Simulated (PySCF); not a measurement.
# C₅H₁₁FOSi: magnetic properties

Aim: compute the magnetic properties of C₅H₁₁FOSi (`F[C@@H]1CCCO[SiH2]C1`).

Computed with PySCF 2.14.0 and routines of our own; the level stands in each step. Atoms count from 0.

## (1) The system as given

19 atoms, charge 0, multiplicity 1; geometry from: GFN2-xTB.

## (2) Magnetic properties: GIAO B3LYP/pcSseg-1

What the job is given:

```
{"job": {"kind": "mag", "xc": "B3LYP", "basis": "pcSseg-1", "isotopologues": 2}, "charge": 0, "multiplicity": 1}
F     -1.543899    -2.109335    -1.096625
C     -0.817212    -0.960754    -0.779645
C      0.357144    -1.394450     0.099766
C      1.617716    -0.544717    -0.055007
C      1.546246     0.815470     0.635699
O      0.649589     1.685296     0.003932
Si    -0.965187     1.751649     0.101227
C     -1.762719     0.032978    -0.130020
H     -0.453590    -0.587219    -1.745167
H      0.043385    -1.408311     1.146276
H      0.600928    -2.421287    -0.185369
H      2.461574    -1.087949     0.375115
H      1.824279    -0.383976    -1.115061
H      2.529624     1.296980     0.592162
H      1.271576     0.686470     1.688900
H     -1.403831     2.259722     1.406661
H     -1.215631     2.654539    -1.011509
H     -2.099392    -0.388137     0.819668
H     -2.650403     0.112280    -0.758464
```

Method: GIAO B3LYP/pcSseg-1 magnetisability, rotational g tensor and spin-rotation constants, non-relativistic, gas phase.

Launch:

```
$ OMP_NUM_THREADS=1 python excited_run.py task.json out
```

The driver reads the jobs from task.json and runs them one after another.

The program printed:

```text
coarse grid: 16048 points
cycle   1  E = -661.5015130936  dE =  9.181e-01  |g| = 9.074e-01  |ddm| = 3.817e+00
cycle   2  E = -661.2757644114  dE =  2.257e-01  |g| = 1.449e+00  |ddm| = 2.069e+00
cycle   3  E = -661.6444367996  dE = -3.687e-01  |g| = 1.624e-01  |ddm| = 1.511e+00
cycle   4  E = -661.6492175136  dE = -4.781e-03  |g| = 5.986e-02  |ddm| = 1.713e-01
cycle   5  E = -661.6499405064  dE = -7.230e-04  |g| = 1.055e-02  |ddm| = 4.994e-02
cycle   6  E = -661.6499545401  dE = -1.403e-05  |g| = 4.942e-03  |ddm| = 9.754e-03
cycle   7  E = -661.6499588495  dE = -4.309e-06  |g| = 7.247e-04  |ddm| = 3.900e-03
final grid: 149872 points
cycle   8  E = -661.7255477791  dE = -4.338e-05  |g| = 8.885e-03  |ddm| = 2.758e-02
cycle   9  E = -661.7255278830  dE =  1.990e-05  |g| = 1.368e-02  |ddm| = 1.621e-02
cycle  10  E = -661.7255641390  dE = -3.626e-05  |g| = 1.086e-03  |ddm| = 9.938e-03
cycle  11  E = -661.7255643419  dE = -2.029e-07  |g| = 2.961e-04  |ddm| = 1.153e-03
cycle  12  E = -661.7255643589  dE = -1.707e-08  |g| = 8.097e-05  |ddm| = 3.220e-04
cycle  13  E = -661.7255643598  dE = -8.722e-10  |g| = 4.088e-05  |ddm| = 8.299e-05
cycle  14  E = -661.7255643601  dE = -2.638e-10  |g| = 4.334e-06  |ddm| = 3.255e-05
converged SCF energy = -661.7255643601

Magnetisability tensor (1e-30 J/T^2)
    -1379.46        1.17      -51.41
        1.17    -1333.31      -14.55
      -51.41      -14.55    -1211.55
isotropic -1308.11   principal values   -1394.09  -1334.67  -1195.57
isotropic susceptibility -78.776 1e-6 cm^3/mol

Inertial axes            a          b          c
rot. const./GHz      2.3190     1.4714     0.9721
chi total           -81.234    -82.955    -72.139
chi diamagnetic    -664.177   -894.839  -1318.273
chi paramagnetic    582.944    811.884   1246.134
quadrupole/D A      -12.025      9.025      3.000
g nuclear            0.6178     0.5429     0.5536
g electronic        -0.6351    -0.5612    -0.5691
g total             -0.0173    -0.0183    -0.0154

Spin-rotation constants (kHz, H = +C I.J)
atom  isotope        aa         bb         cc
  0    19F        1.628      0.872      1.050
  8     1H       -0.254     -0.136      0.066
  9     1H       -0.265     -0.169      0.032
 10     1H       -0.033     -0.072     -0.109
 11     1H       -0.264      0.032     -0.100
 12     1H       -0.267     -0.162      0.032
 13     1H       -0.032     -0.069     -0.082
 14     1H       -0.241     -0.158      0.050
 15     1H       -0.155     -0.104      0.012
 16     1H       -0.183     -0.089      0.011
 17     1H       -0.243     -0.174      0.023
 18     1H       -0.177     -0.021     -0.105
  1    13C*       0.484      0.435      0.302
  2    13C*       0.453      0.276      0.191
  3    13C*       0.406      0.268      0.164
  4    13C*       0.552      0.309      0.232
  5    17O*      -0.091     -0.202     -0.066
  6   29Si*      -1.454     -0.825     -0.640
  7    13C*       0.401      0.209      0.181
* in the singly substituted isotopologue

Isotopologues: g along a, b, c
2H    at 8,9,10,11,12,1    -0.0141    -0.0167    -0.0139
13C   at 1                 -0.0173    -0.0182    -0.0154
```

Wall time 38 s (1 thread of Arm Neoverse V2, shared host); peak memory 0.88 GiB.

Key values:

| quantity | value |
| --- | --- |
| magnetisability | -1308·10⁻³⁰ J/T² |
| molar susceptibility | -78.8·10⁻⁶ cm³/mol |
| rotational g (a, b, c) | -0.0173, -0.0183, -0.0154 |

## (3) Magnetic properties: GIAO HCTH407/def2-SVP

Settings changed since step 2:

```diff
@@ -1,2 +1,2 @@
-{"job": {"kind": "mag", "xc": "B3LYP", "basis": "pcSseg-1", "isotopologues": 2}, "charge": 0, "multiplicity": 1}
+{"job": {"kind": "mag", "xc": "HCTH407", "basis": "def2-SVP"}, "charge": 0, "multiplicity": 1}
 F     -1.543899    -2.109335    -1.096625
```

With the program's defaults for keys left out, this is: GIAO HCTH407/def2-SVP magnetisability, rotational g tensor and spin-rotation constants, non-relativistic, gas phase.

The program printed:

```text
coarse grid: 16048 points
cycle   1  E = -661.0648805445  dE =  7.033e-01  |g| = 9.671e-01  |ddm| = 4.415e+00
cycle   2  E = -660.5262898833  dE =  5.386e-01  |g| = 1.895e+00  |ddm| = 3.944e+00
cycle   3  E = -661.2409280707  dE = -7.146e-01  |g| = 2.576e-01  |ddm| = 3.086e+00
cycle   4  E = -661.2547662791  dE = -1.384e-02  |g| = 9.729e-02  |ddm| = 3.857e-01
cycle   5  E = -661.2567973704  dE = -2.031e-03  |g| = 1.914e-02  |ddm| = 1.147e-01
cycle   6  E = -661.2568649715  dE = -6.760e-05  |g| = 8.452e-03  |ddm| = 2.734e-02
cycle   7  E = -661.2568796051  dE = -1.463e-05  |g| = 1.640e-03  |ddm| = 9.442e-03
cycle   8  E = -661.2568801663  dE = -5.612e-07  |g| = 4.483e-04  |ddm| = 2.536e-03
final grid: 149872 points
cycle   9  E = -661.3547600365  dE = -8.783e-05  |g| = 1.140e-02  |ddm| = 7.236e-02
cycle  10  E = -661.3547025680  dE =  5.747e-05  |g| = 2.084e-02  |ddm| = 3.351e-02
cycle  11  E = -661.3547846311  dE = -8.206e-05  |g| = 2.006e-03  |ddm| = 2.223e-02
cycle  12  E = -661.3547855202  dE = -8.891e-07  |g| = 4.064e-04  |ddm| = 2.972e-03
cycle  13  E = -661.3547855541  dE = -3.390e-08  |g| = 9.397e-05  |ddm| = 5.560e-04
cycle  14  E = -661.3547855554  dE = -1.374e-09  |g| = 4.829e-05  |ddm| = 1.367e-04
cycle  15  E = -661.3547855559  dE = -4.889e-10  |g| = 8.361e-06  |ddm| = 5.731e-05
converged SCF energy = -661.3547855559

Magnetisability tensor (1e-30 J/T^2)
    -1366.68       -3.07      -49.02
       -3.07    -1321.21      -12.73
      -49.02      -12.73    -1207.84
isotropic -1298.57   principal values   -1381.28  -1321.53  -1192.91
isotropic susceptibility -78.202 1e-6 cm^3/mol

Inertial axes            a          b          c
rot. const./GHz      2.3190     1.4714     0.9721
chi total           -80.630    -81.982    -71.993
chi diamagnetic    -662.636   -891.874  -1315.895
chi paramagnetic    582.006    809.891   1243.902
quadrupole/D A      -10.745      7.886      2.859
g nuclear            0.6178     0.5429     0.5536
g electronic        -0.6341    -0.5598    -0.5681
g total             -0.0162    -0.0169    -0.0144

Spin-rotation constants (kHz, H = +C I.J)
atom  isotope        aa         bb         cc
  0    19F        1.583      0.811      0.958
  8     1H       -0.249     -0.136      0.066
  9     1H       -0.264     -0.169      0.033
 10     1H       -0.032     -0.073     -0.110
 11     1H       -0.265      0.034     -0.099
 12     1H       -0.266     -0.162      0.032
 13     1H       -0.032     -0.068     -0.082
 14     1H       -0.240     -0.157      0.051
 15     1H       -0.151     -0.102      0.013
 16     1H       -0.180     -0.089      0.011
 17     1H       -0.243     -0.176      0.024
 18     1H       -0.178     -0.020     -0.105
  1    13C*       0.432      0.397      0.278
  2    13C*       0.405      0.245      0.170
  3    13C*       0.358      0.236      0.143
  4    13C*       0.500      0.274      0.210
  5    17O*      -0.094     -0.195     -0.063
  6   29Si*      -1.253     -0.715     -0.557
  7    13C*       0.356      0.182      0.158
* in the singly substituted isotopologue
```

Wall time 36 s (1 thread of Arm Neoverse V2, shared host); peak memory 0.67 GiB.

From this job:

| quantity | value |
| --- | --- |
| magnetisability | -1299·10⁻³⁰ J/T² |
| molar susceptibility | -78.2·10⁻⁶ cm³/mol |
| rotational g (a, b, c) | -0.0162, -0.0169, -0.0144 |

## (4) Magnetic properties: GIAO LC-wPBE/ANO-RCC-VDZP

Settings changed since step 3:

```diff
@@ -1,2 +1,2 @@
-{"job": {"kind": "mag", "xc": "HCTH407", "basis": "def2-SVP"}, "charge": 0, "multiplicity": 1}
+{"job": {"kind": "mag", "xc": "LC-wPBE", "basis": "ANO-RCC-VDZP", "scf": {"guess": "1e", "diis": false, "max_cycle": 88}}, "charge": 0, "multiplicity": 1}
 F     -1.543899    -2.109335    -1.096625
```

Level: GIAO LC-wPBE/ANO-RCC-VDZP magnetisability, rotational g tensor and spin-rotation constants, non-relativistic, gas phase.

The program printed:

```text
final grid: 149872 points
cycle   1  E = -500.4688486848  dE =  9.727e+01  |g| = 1.453e+01  |ddm| = 9.836e+01
cycle   2  E = -438.5246150345  dE =  6.194e+01  |g| = 1.920e+01  |ddm| = 9.273e+01
cycle   3  E = -340.4010350598  dE =  9.812e+01  |g| = 2.023e+01  |ddm| = 4.375e+01
cycle   4  E = -307.0316275035  dE =  3.337e+01  |g| = 1.799e+01  |ddm| = 6.144e+01
cycle   5  E = -314.9995005213  dE = -7.968e+00  |g| = 1.857e+01  |ddm| = 7.340e+01
cycle   6  E = -304.1622393567  dE =  1.084e+01  |g| = 1.829e+01  |ddm| = 8.569e+01
cycle   7  E = -315.5689634189  dE = -1.141e+01  |g| = 1.860e+01  |ddm| = 8.661e+01
cycle   8  E = -304.0846484347  dE =  1.148e+01  |g| = 1.842e+01  |ddm| = 9.432e+01
cycle   9  E = -314.7700847038  dE = -1.069e+01  |g| = 1.886e+01  |ddm| = 9.542e+01
cycle  10  E = -304.2878786120  dE =  1.048e+01  |g| = 1.849e+01  |ddm| = 9.620e+01
[... 68 cycles left out ...]
cycle  79  E = -195.3276132812  dE = -9.077e+01  |g| = 1.795e+01  |ddm| = 1.504e+02
cycle  80  E = -104.5567224484  dE =  9.077e+01  |g| = 1.720e+01  |ddm| = 1.504e+02
cycle  81  E = -195.3276132814  dE = -9.077e+01  |g| = 1.795e+01  |ddm| = 1.504e+02
cycle  82  E = -104.5567224484  dE =  9.077e+01  |g| = 1.720e+01  |ddm| = 1.504e+02
cycle  83  E = -195.3276132813  dE = -9.077e+01  |g| = 1.795e+01  |ddm| = 1.504e+02
cycle  84  E = -104.5567224484  dE =  9.077e+01  |g| = 1.720e+01  |ddm| = 1.504e+02
cycle  85  E = -195.3276132813  dE = -9.077e+01  |g| = 1.795e+01  |ddm| = 1.504e+02
cycle  86  E = -104.5567224484  dE =  9.077e+01  |g| = 1.720e+01  |ddm| = 1.504e+02
cycle  87  E = -195.3276132813  dE = -9.077e+01  |g| = 1.795e+01  |ddm| = 1.504e+02
cycle  88  E = -104.5567224484  dE =  9.077e+01  |g| = 1.720e+01  |ddm| = 1.504e+02
SCF not converged, last energy = -104.5567224484
```

It took 9.5 min on 1 thread of Arm Neoverse V2, shared host; peak memory 0.76 GiB.

Diagnosis: The SCF swings between two densities 90.77 Eh apart: plain iteration without DIIS overshoots. The remedy is to turn DIIS on. Numbers printed on the way are no properties of the molecule.

## (5) Magnetic properties side by side

| level | ξ (10⁻³⁰ J/T²) | g(a) | g(b) | gap (eV) | functions | time |
| --- | --- | --- | --- | --- | --- | --- |
| GIAO B3LYP/pcSseg-1 | -1308 | -0.0173 | -0.0183 | 8.12 | 198 | 38 s |
| GIAO HCTH407/def2-SVP | -1299 | -0.0162 | -0.0169 | 6.52 | 171 | 36 s |

## (6) Summary of results

```
                                            quantity                               value
       magnetisability (step 2, GIAO B3LYP/pcSseg-1)                    -1308·10⁻³⁰ J/T²
  molar susceptibility (step 2, GIAO B3LYP/pcSseg-1)                  -78.8·10⁻⁶ cm³/mol
rotational g (a, b, c) (step 2, GIAO B3LYP/pcSseg-1)           -0.0173, -0.0183, -0.0154
                     magnetisability over the levels           -1308 to -1299·10⁻³⁰ J/T²
                                                runs  1 failed, 0 ended on unsound input
```

What this shows: The magnetisability spreads by 0.7 % over 2 levels of like cost. Two levels can agree by chance, so this spread shows no convergence. Vibrational averaging and real surroundings are missing from these values.
